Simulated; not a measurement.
# Monolayer of PdS2, 3 atoms, biaxial strain +4.0 %

Wanted: energy and frontier levels of the defect-free cell (PBEsol, HSE06 and r²SCAN).

Method: density functional theory, PAW datasets, plane waves.

### Step 1. Starting point

3 atoms (1 Pd, 2 S); a = 3.645 Å, b = 3.645 Å, c = 18.000 Å, α = 90.00°, β = 90.00°, γ = 120.00°.

Steps to follow: (2) PBEsol relaxation at a 9×9×1 mesh, on 7 threads of Arm Neoverse-V2; (3) HSE06 single point at a 6×6×1 mesh, on 7 threads of Arm Neoverse-V2; (4) r²SCAN single point at a 6×6×1 mesh, on 7 threads of Arm Neoverse-V2.

Coordinates:

```cif
data_structure
_symmetry_space_group_name_H-M 'P 1'
_symmetry_Int_Tables_number 1
_cell_length_a 3.6455
_cell_length_b 3.6455
_cell_length_c 18.0000
_cell_angle_alpha 90.000
_cell_angle_beta 90.000
_cell_angle_gamma 120.000
_cell_volume 207.16
loop_
_atom_site_label
_atom_site_type_symbol
_atom_site_fract_x
_atom_site_fract_y
_atom_site_fract_z
_atom_site_occupancy
Pd1 Pd 0.00000 0.00000 0.50000 1
S1 S 0.33333 0.66667 0.56822 1
S2 S 0.66667 0.33333 0.43178 1
```

### Step 2. Relaxation of the positions (PBEsol)

File in.yaml:

```yaml
crystal:
  lattice:
    - [3.645480, 0.000000, 0.000000]
    - [-1.822739, 3.157078, 0.000000]
    - [0.000000, 0.000000, 18.000000]
  atoms:
    - { symbol: Pd, position: [0.000000, 0.000000, 0.500000] }
    - { symbol: S, position: [0.333333, 0.666667, 0.568223] }
    - { symbol: S, position: [0.666667, 0.333333, 0.431777] }
kpoints:
  mp_grid: { grid: [9, 9, 1] }
hamiltonian:
  xc: pbesol
scf:
  occupations: { method: fermi_dirac, width: 0.01 }
relax:
  f_tol: 0.03
  max_steps: 80
  escape_saddle: false
  adjacent_minimum: "off"
output:
  forces: true
  eigenvalues: true
  populations: true
```

Started as:

```console
$ dft run in.yaml --threads 7 --pin off --max-ram 13300MiB --runs-dir r --events-out ev --progress --plain
```

After this run come: HSE06 single point; Single point with r²SCAN.

Q: Predict the outcome of this session. Wanted: for each run, top filled to lowest empty; top filled below vacuum; energy.

The runs gave:

```
             level                   time  k points  top filled to lowest empty (eV)  top filled below vacuum (eV)  energy (eV/atom)
PBEsol, relaxation  1.7 s (7 CPU threads)     9×9×1                             1.02                          6.23        -2892.3411
             HSE06   12 s (7 CPU threads)     6×6×1                             1.95                          6.79        -2926.9172
            r²SCAN  1.2 s (7 CPU threads)     6×6×1                             1.47                          6.51        -2932.6440
```

```
     quantity                             value
   relaxation  4 recorded steps, 0.07 eV gained
largest shift      0.08 Å (S2 and others alike)
```

**What this shows.** Relaxation gains 0.07 eV, with shifts up to 0.08 Å (S2 and others alike). At the same k points, r²SCAN gives a spacing 0.48 eV smaller than the 1.95 eV of HSE06. The relaxation ran on other k points, so part of any difference from the later rows can come from the mesh.
